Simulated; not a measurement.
**C10H16: geometry**

Aim: geometry, for C10H16, with the cost of each level.

Method: the levels named in each step.

## Step 1: The starting structure

Bond lengths (14 of 26 bonds, heavy atoms first): C1–C2 1.323 Å, C2–C3 1.500 Å, C2–C4 1.509 Å, C4–C5 1.535 Å, C5–C6 1.498 Å, C6–C7 1.325 Å, C7–C8 1.499 Å, C7–C9 1.505 Å, C4–C10 1.529 Å, C9–C10 1.526 Å, C1–H11 1.077 Å, C1–H12 1.076 Å, C3–H13 1.090 Å, C3–H14 1.087 Å. Angles (14 of 48 angles, heavy atoms first): C1–C2–C3 121.8°, C1–C2–C4 123.5°, C3–C2–C4 114.8°, C2–C4–C5 110.2°, C2–C4–C10 114.5°, C5–C4–C10 108.1°, C4–C5–C6 111.5°, C5–C6–C7 124.4°, C6–C7–C8 122.7°, C6–C7–C9 121.8°, C8–C7–C9 115.5°, C7–C9–C10 111.7°, C4–C10–C9 109.4°, C2–C1–H11 121.5°.

Structure file:

```xyz
26

C     2.7364   -1.0908    0.5245
C     2.1565   -0.2377   -0.3044
C     2.9546    0.6163   -1.2442
C     0.6646   -0.0149   -0.3600
C     0.2471    1.0386    0.6746
C    -1.2428    1.1724    0.7506
C    -2.0993    0.2879    0.2606
C    -3.5852    0.4704    0.3375
C    -1.6367   -0.9693   -0.4244
C    -0.1724   -1.2717   -0.1209
H     3.8069   -1.2086    0.5539
H     2.1775   -1.7083    1.2052
H     2.7236    0.3557   -2.2773
H     4.0218    0.4870   -1.0837
H     2.7040    1.6675   -1.1057
H     0.4127    0.3705   -1.3545
H     0.6401    0.7548    1.6572
H     0.6852    2.0084    0.4235
H    -1.6075    2.0623    1.2471
H    -4.0307   -0.3069    0.9591
H    -3.8410    1.4397    0.7582
H    -4.0261    0.3922   -0.6563
H    -1.7753   -0.8545   -1.5050
H    -2.2658   -1.8058   -0.1090
H     0.1840   -2.0884   -0.7518
H    -0.0811   -1.5798    0.9213
```

## Step 2: A rough first relaxation, PBE-D4/def2-SVP

File input.yaml:

```yaml
crystal:
  periodic: [false, false, false]
  atoms:
    - { symbol: C, position_ang: [2.73639, -1.09076, 0.52452] }
    - { symbol: C, position_ang: [2.15652, -0.23775, -0.30445] }
    - { symbol: C, position_ang: [2.95463, 0.61629, -1.24422] }
    - { symbol: C, position_ang: [0.66464, -0.01494, -0.36003] }
    - { symbol: C, position_ang: [0.24713, 1.03864, 0.67458] }
    - { symbol: C, position_ang: [-1.24281, 1.1724, 0.75061] }
    - { symbol: C, position_ang: [-2.09931, 0.28787, 0.26059] }
    - { symbol: C, position_ang: [-3.58524, 0.47042, 0.33752] }
    - { symbol: C, position_ang: [-1.63671, -0.96926, -0.42439] }
    - { symbol: C, position_ang: [-0.17244, -1.27171, -0.12092] }
    - { symbol: H, position_ang: [3.80687, -1.20859, 0.55387] }
    - { symbol: H, position_ang: [2.17754, -1.70828, 1.20519] }
    - { symbol: H, position_ang: [2.72358, 0.35566, -2.27732] }
    - { symbol: H, position_ang: [4.0218, 0.48697, -1.08373] }
    - { symbol: H, position_ang: [2.70397, 1.66749, -1.10571] }
    - { symbol: H, position_ang: [0.41272, 0.37045, -1.35453] }
    - { symbol: H, position_ang: [0.64011, 0.75483, 1.65719] }
    - { symbol: H, position_ang: [0.68519, 2.0084, 0.42348] }
    - { symbol: H, position_ang: [-1.60751, 2.06231, 1.24707] }
    - { symbol: H, position_ang: [-4.03071, -0.30686, 0.95906] }
    - { symbol: H, position_ang: [-3.84096, 1.43973, 0.75816] }
    - { symbol: H, position_ang: [-4.0261, 0.39219, -0.65626] }
    - { symbol: H, position_ang: [-1.77526, -0.85454, -1.50503] }
    - { symbol: H, position_ang: [-2.26585, -1.80584, -0.10897] }
    - { symbol: H, position_ang: [0.184, -2.08836, -0.75175] }
    - { symbol: H, position_ang: [-0.08106, -1.57976, 0.92134] }
basis:
  gaussian: { orbitals: def2-SVP }
hamiltonian:
  xc: pbe
  dispersion: d4
relax:
  f_tol: 0.03
  max_steps: 200
```

Started as:

```sh
> dft run input.yaml --threads 8 --pin off --max-ram 22528MiB --backend cpu --events-out ev --progress --plain --runs-dir out
```

The log of the run:

```text
Warning: RAYON_NUM_THREADS=8 ignored (pool sized by the plan → 8); use --threads N
The last accepted step is kept in <dir> (removed where the run ends without a failure and the disk answers)
Engine: dft, x86_64-unknown-linux-gnu
Functional definition: PBE
  parameter kappa = 0.804
  parameter beta = 0.06672455060314922
  exchange = pbe_x(kappa = kappa, mu = beta*pi^2/3)
  correlation = pbe_c(beta = beta)
2508 factors; their error is unknown
mean field evaluation 1: about -10584.7998 eV, gradient 9.3e1 eV
mean field evaluation 2: about -10556.8994 eV, gradient 1.4e2 eV
mean field evaluation 4: about -10607.8052 eV, gradient 1.3e1 eV
mean field evaluation 8: about -10608.2494 eV, gradient 2.7e-1 eV
mean field evaluation 16: about -10608.1189 eV, gradient 8.1e-4 eV
mean field -10608.11888686 eV, -389.8411786509 hartree, gradient 2.1e-5 eV, S^2 0.000000; 0 other end points of the search recorded, 0 dependent functions left out
the calculation of the forces begins
reference -10608.11893123 eV, -389.8411802815 hartree; 38, 38 occupied and 182, 182 virtual orbitals, 2508 factors
relax step   1: F+E_penalty+E_count = -10608.83394586 eV  Δ(F+E_penalty+E_count) = +0.000e0 eV  max|allowed force component| = 1.088e0 eV/Å  Δτ_max = 0.0000 Å  (33 SCF iters, accepted)
these checks for a lower state are left out or cut short: starts, cluster_reference, orbital_swaps, neighbouring_geometries, increment
2508 factors; their error is unknown
mean field -10608.31428963 eV, -389.8483595702 hartree, gradient 1.3e-5 eV, S^2 0.000000; 0 other end points of the search recorded, 0 dependent functions left out
the calculation of the forces begins
reference -10608.31433448 eV, -389.8483612183 hartree; 38, 38 occupied and 182, 182 virtual orbitals, 2508 factors
relax step   2: F+E_penalty+E_count = -10609.02038785 eV  Δ(F+E_penalty+E_count) = -1.864e-1 eV  max|allowed force component| = 3.523e-1 eV/Å  Δτ_max = 0.0714 Å  (31 SCF iters, accepted)
these checks for a lower state are left out or cut short: starts, cluster_reference, orbital_swaps, neighbouring_geometries, increment
2508 factors; their error is unknown
mean field evaluation 32: about -10608.3314 eV, gradient 5.1e-1 eV
mean field -10608.33203440 eV, -389.8490116784 hartree, gradient 1.4e-5 eV, S^2 0.000000; 0 other end points of the search recorded, 0 dependent functions left out
the calculation of the forces begins
reference -10608.33207939 eV, -389.8490133319 hartree; 38, 38 occupied and 182, 182 virtual orbitals, 2508 factors
relax step   3: F+E_penalty+E_count = -10609.03625956 eV  Δ(F+E_penalty+E_count) = -1.587e-2 eV  max|allowed force component| = 1.109e-1 eV/Å  Δτ_max = 0.0998 Å  (32 SCF iters, accepted)
these checks for a lower state are left out or cut short: starts, cluster_reference, orbital_swaps, neighbouring_geometries, increment
2508 factors; their error is unknown
mean field -10608.32973227 eV, -389.8489270767 hartree, gradient 1.4e-5 eV, S^2 0.000000; 0 other end points of the search recorded, 0 dependent functions left out
the calculation of the forces begins
reference -10608.32977710 eV, -389.8489287241 hartree; 38, 38 occupied and 182, 182 virtual orbitals, 2508 factors
relax step   4: F+E_penalty+E_count = -10609.03409485 eV  Δ(F+E_penalty+E_count) = +2.165e-3 eV  max|allowed force component| = 1.738e-1 eV/Å  Δτ_max = 0.2000 Å  (30 SCF iters, rejected (line search))
these checks for a lower state are left out or cut short: starts, cluster_reference, orbital_swaps, neighbouring_geometries, increment
2508 factors; their error is unknown
mean field -10608.33984143 eV, -389.8492985816 hartree, gradient 1.4e-5 eV, S^2 0.000000; 0 other end points of the search recorded, 0 dependent functions left out
the calculation of the forces begins
reference -10608.33988630 eV, -389.8493002304 hartree; 38, 38 occupied and 182, 182 virtual orbitals, 2508 factors
relax step   5: F+E_penalty+E_count = -10609.04413396 eV  Δ(F+E_penalty+E_count) = -7.874e-3 eV  max|allowed force component| = 6.190e-2 eV/Å  Δτ_max = 0.0965 Å  (30 SCF iters, accepted)
these checks for a lower state are left out or cut short: starts, cluster_reference, orbital_swaps, neighbouring_geometries, increment
2508 factors; their error is unknown
mean field -10608.34222323 eV, -389.8493861111 hartree, gradient 1.4e-5 eV, S^2 0.000000; 0 other end points of the search recorded, 0 dependent functions left out
the calculation of the forces begins
reference -10608.34226802 eV, -389.8493877569 hartree; 38, 38 occupied and 182, 182 virtual orbitals, 2508 factors
relax step   6: F+E_penalty+E_count = -10609.04673972 eV  Δ(F+E_penalty+E_count) = -2.606e-3 eV  max|allowed force component| = 6.312e-2 eV/Å  Δτ_max = 0.0864 Å  (31 SCF iters, accepted)
these checks for a lower state are left out or cut short: starts, cluster_reference, orbital_swaps, neighbouring_geometries, increment
2508 factors; their error is unknown
mean field evaluation 64: about -10608.3452 eV, gradient 1.4e-5 eV
mean field -10608.34521651 eV, -389.8494961121 hartree, gradient 1.4e-5 eV, S^2 0.000000; 0 other end points of the search recorded, 0 dependent functions left out
the calculation of the forces begins
reference -10608.34526121 eV, -389.8494977547 hartree; 38, 38 occupied and 182, 182 virtual orbitals, 2508 factors
relax step   7: F+E_penalty+E_count = -10609.04996376 eV  Δ(F+E_penalty+E_count) = -3.224e-3 eV  max|allowed force component| = 1.583e-1 eV/Å  Δτ_max = 0.1281 Å  (31 SCF iters, accepted)
these checks for a lower state are left out or cut short: starts, cluster_reference, orbital_swaps, neighbouring_geometries, increment
2508 factors; their error is unknown
mean field -10608.34745047 eV, -389.8495782087 hartree, gradient 1.5e-5 eV, S^2 0.000000; 0 other end points of the search recorded, 0 dependent functions left out
the calculation of the forces begins
reference -10608.34749514 eV, -389.8495798501 hartree; 38, 38 occupied and 182, 182 virtual orbitals, 2508 factors
relax step   8: F+E_penalty+E_count = -10609.05222215 eV  Δ(F+E_penalty+E_count) = -2.258e-3 eV  max|allowed force component| = 1.418e-1 eV/Å  Δτ_max = 0.0431 Å  (32 SCF iters, accepted)
these checks for a lower state are left out or cut short: starts, cluster_reference, orbital_swaps, neighbouring_geometries, increment
2508 factors; their error is unknown
mean field -10608.35042614 eV, -389.8496875625 hartree, gradient 1.5e-5 eV, S^2 0.000000; 0 other end points of the search recorded, 0 dependent functions left out
the calculation of the forces begins
reference -10608.35047068 eV, -389.8496891994 hartree; 38, 38 occupied and 182, 182 virtual orbitals, 2508 factors
relax step   9: F+E_penalty+E_count = -10609.05536760 eV  Δ(F+E_penalty+E_count) = -3.145e-3 eV  max|allowed force component| = 9.728e-2 eV/Å  Δτ_max = 0.0894 Å  (32 SCF iters, accepted)
these checks for a lower state are left out or cut short: starts, cluster_reference, orbital_swaps, neighbouring_geometries, increment
2508 factors; their error is unknown
mean field -10608.35148379 eV, -389.8497264306 hartree, gradient 1.5e-5 eV, S^2 0.000000; 0 other end points of the search recorded, 0 dependent functions left out
the calculation of the forces begins
reference -10608.35152828 eV, -389.8497280653 hartree; 38, 38 occupied and 182, 182 virtual orbitals, 2508 factors
relax step  10: F+E_penalty+E_count = -10609.05648667 eV  Δ(F+E_penalty+E_count) = -1.119e-3 eV  max|allowed force component| = 7.996e-2 eV/Å  Δτ_max = 0.0617 Å  (32 SCF iters, accepted)
these checks for a lower state are left out or cut short: starts, cluster_reference, orbital_swaps, neighbouring_geometries, increment
2508 factors; their error is unknown
mean field -10608.35206963 eV, -389.8497479597 hartree, gradient 1.5e-5 eV, S^2 0.000000; 0 other end points of the search recorded, 0 dependent functions left out
the calculation of the forces begins
reference -10608.35211409 eV, -389.8497495934 hartree; 38, 38 occupied and 182, 182 virtual orbitals, 2508 factors
relax step  11: F+E_penalty+E_count = -10609.05728385 eV  Δ(F+E_penalty+E_count) = -7.972e-4 eV  max|allowed force component| = 5.011e-2 eV/Å  Δτ_max = 0.0726 Å  (31 SCF iters, accepted)
these checks for a lower state are left out or cut short: starts, cluster_reference, orbital_swaps, neighbouring_geometries, increment
2508 factors; their error is unknown
mean field evaluation 96: about -10608.3523 eV, gradient 4.3e-4 eV
mean field -10608.35229002 eV, -389.8497560588 hartree, gradient 1.5e-5 eV, S^2 0.000000; 0 other end points of the search recorded, 0 dependent functions left out
the calculation of the forces begins
reference -10608.35233450 eV, -389.8497576933 hartree; 38, 38 occupied and 182, 182 virtual orbitals, 2508 factors
relax step  12: F+E_penalty+E_count = -10609.05750887 eV  Δ(F+E_penalty+E_count) = -2.250e-4 eV  max|allowed force component| = 7.948e-2 eV/Å  Δτ_max = 0.0826 Å  (31 SCF iters, accepted)
these checks for a lower state are left out or cut short: starts, cluster_reference, orbital_swaps, neighbouring_geometries, increment
2508 factors; their error is unknown
mean field -10608.35163299 eV, -389.8497319133 hartree, gradient 1.5e-5 eV, S^2 0.000000; 0 other end points of the search recorded, 0 dependent functions left out
the calculation of the forces begins
reference -10608.35167746 eV, -389.8497335478 hartree; 38, 38 occupied and 182, 182 virtual orbitals, 2508 factors
relax step  13: F+E_penalty+E_count = -10609.05701901 eV  Δ(F+E_penalty+E_count) = +4.899e-4 eV  max|allowed force component| = 1.493e-1 eV/Å  Δτ_max = 0.0175 Å  (34 SCF iters, rejected (line search))
these checks for a lower state are left out or cut short: starts, cluster_reference, orbital_swaps, neighbouring_geometries, increment
2508 factors; their error is unknown
mean field -10608.35265081 eV, -389.8497693176 hartree, gradient 1.5e-5 eV, S^2 0.000000; 0 other end points of the search recorded, 0 dependent functions left out
the calculation of the forces begins
reference -10608.35269528 eV, -389.8497709518 hartree; 38, 38 occupied and 182, 182 virtual orbitals, 2508 factors
relax step  14: F+E_penalty+E_count = -10609.05804165 eV  Δ(F+E_penalty+E_count) = -5.328e-4 eV  max|allowed force component| = 1.467e-2 eV/Å  Δτ_max = 0.0085 Å  (33 SCF iters, accepted)
2508 factors; their error is unknown
mean field evaluation 128: about -10608.4865 eV, gradient 3.5e-1 eV
mean field -10608.35265081 eV, -389.8497693176 hartree, gradient 1.5e-5 eV, S^2 0.000000; 1 other end points of the search recorded, 0 dependent functions left out
the calculation of the forces begins
reference -10608.35269528 eV, -389.8497709518 hartree; 38, 38 occupied and 182, 182 virtual orbitals, 2508 factors
Total energy: -10609.05808612 eV, -389.8756935870 hartree
Atom 0 at     2.754632    -1.356456     0.252371 Å, force     0.004997    -0.009772    -0.014665 eV/Å
Atom 1 at     2.179570    -0.285300    -0.333425 Å, force    -0.002728     0.008713     0.013623 eV/Å
Atom 2 at     3.013165     0.796500    -0.975127 Å, force    -0.003342    -0.008008    -0.008586 eV/Å
Atom 3 at     0.674619    -0.076868    -0.387093 Å, force     0.002603     0.003236     0.004262 eV/Å
Atom 4 at     0.239048     1.132266     0.475076 Å, force    -0.002945    -0.001392    -0.001266 eV/Å
Atom 5 at    -1.256383     1.262477     0.590055 Å, force     0.006989     0.001213    -0.003926 eV/Å
Atom 6 at    -2.137604     0.296653     0.244453 Å, force    -0.003178     0.001860     0.001682 eV/Å
Atom 7 at    -3.626398     0.489260     0.333369 Å, force     0.000007    -0.001134    -0.000997 eV/Å
Atom 8 at    -1.659008    -1.045522    -0.264432 Å, force     0.001156    -0.000492     0.001435 eV/Å
Atom 9 at    -0.171015    -1.296528    -0.000950 Å, force     0.000602     0.001004    -0.002924 eV/Å
Atom 10 at     3.850585    -1.467164     0.277091 Å, force    -0.003439     0.006367     0.002990 eV/Å
Atom 11 at     2.167210    -2.159646     0.721042 Å, force    -0.000136     0.006057     0.006119 eV/Å
Atom 12 at     2.731978     0.932478    -2.042480 Å, force     0.003227     0.002719     0.007026 eV/Å
Atom 13 at     4.094580     0.563621    -0.928898 Å, force    -0.003508     0.005804    -0.002376 eV/Å
Atom 14 at     2.856262     1.782092    -0.486144 Å, force     0.001301    -0.009789     0.001980 eV/Å
Atom 15 at     0.421574     0.180535    -1.444012 Å, force    -0.000036    -0.001099    -0.000791 eV/Å
Atom 16 at     0.694339     1.037326     1.489780 Å, force     0.001460    -0.002156    -0.002277 eV/Å
Atom 17 at     0.657219     2.074171     0.058535 Å, force     0.000136    -0.001360    -0.000600 eV/Å
Atom 18 at    -1.643603     2.221507     0.977715 Å, force    -0.002849    -0.001543     0.000963 eV/Å
Atom 19 at    -4.086796    -0.247225     1.028524 Å, force     0.000569     0.001357    -0.000352 eV/Å
Atom 20 at    -3.895653     1.506371     0.679456 Å, force     0.000058    -0.000069     0.000170 eV/Å
Atom 21 at    -4.110322     0.322392    -0.654544 Å, force     0.000770     0.000903     0.001261 eV/Å
Atom 22 at    -1.875918    -1.115713    -1.356847 Å, force    -0.000589     0.000062    -0.000982 eV/Å
Atom 23 at    -2.270125    -1.852339     0.198198 Å, force    -0.000752    -0.000524    -0.000121 eV/Å
Atom 24 at     0.171837    -2.193942    -0.555656 Å, force    -0.001099    -0.001690    -0.000805 eV/Å
Atom 25 at    -0.022665    -1.513946     1.079814 Å, force     0.000725    -0.000268    -0.000843 eV/Å
Dipole moment:    -0.073287     0.047925    -0.062165 e Å
```

Run time: 22 s. Hardware: 8 threads of Intel Xeon 6975P-C (Granite Rapids), shared host; peak memory 0.41 GiB.

The steps of the relaxation:

| step | E - E(step 1) (eV) | largest force component (eV/Å) |
| --- | --- | --- |
| 1 | 0.0000 | 1.0880 |
| 2 | -0.1864 | 0.3523 |
| 3 | -0.2023 | 0.1109 |
| 4 | -0.2001 | 0.1738 |
| 5 | -0.2102 | 0.0619 |
| 6 | -0.2128 | 0.0631 |
| 7 | -0.2160 | 0.1583 |
| 8 | -0.2183 | 0.1418 |
| 9 | -0.2214 | 0.0973 |
| 10 | -0.2225 | 0.0800 |
| 11 | -0.2233 | 0.0501 |
| 12 | -0.2236 | 0.0795 |
| 13 | -0.2231 | 0.1493 |
| 14 | -0.2241 | 0.0147 |

Step 1 is the start. Steps 4, 13 were tried and not accepted.

Before: Bond lengths (14 of 26 bonds, heavy atoms first): C1–C2 1.323 Å, C2–C3 1.500 Å, C2–C4 1.509 Å, C4–C5 1.535 Å, C5–C6 1.498 Å, C6–C7 1.325 Å, C7–C8 1.499 Å, C7–C9 1.505 Å, C4–C10 1.529 Å, C9–C10 1.526 Å, C1–H11 1.077 Å, C1–H12 1.076 Å, C3–H13 1.090 Å, C3–H14 1.087 Å. Angles (14 of 48 angles, heavy atoms first): C1–C2–C3 121.8°, C1–C2–C4 123.5°, C3–C2–C4 114.8°, C2–C4–C5 110.2°, C2–C4–C10 114.5°, C5–C4–C10 108.1°, C4–C5–C6 111.5°, C5–C6–C7 124.4°, C6–C7–C8 122.7°, C6–C7–C9 121.8°, C8–C7–C9 115.5°, C7–C9–C10 111.7°, C4–C10–C9 109.4°, C2–C1–H11 121.5°.

After: Bond lengths (14 of 26 bonds, heavy atoms first): C1–C2 1.350 Å, C2–C3 1.509 Å, C2–C4 1.520 Å, C4–C5 1.548 Å, C5–C6 1.505 Å, C6–C7 1.352 Å, C7–C8 1.504 Å, C7–C9 1.513 Å, C4–C10 1.534 Å, C9–C10 1.532 Å, C1–H11 1.102 Å, C1–H12 1.100 Å, C3–H13 1.112 Å, C3–H14 1.107 Å. Angles (14 of 48 angles, heavy atoms first): C1–C2–C3 121.2°, C1–C2–C4 123.1°, C3–C2–C4 115.7°, C2–C4–C5 111.5°, C2–C4–C10 115.3°, C5–C4–C10 109.0°, C4–C5–C6 112.9°, C5–C6–C7 124.5°, C6–C7–C8 122.6°, C6–C7–C9 120.9°, C8–C7–C9 116.5°, C7–C9–C10 113.3°, C4–C10–C9 111.2°, C2–C1–H11 120.9°.

[end of part 1 of 2]
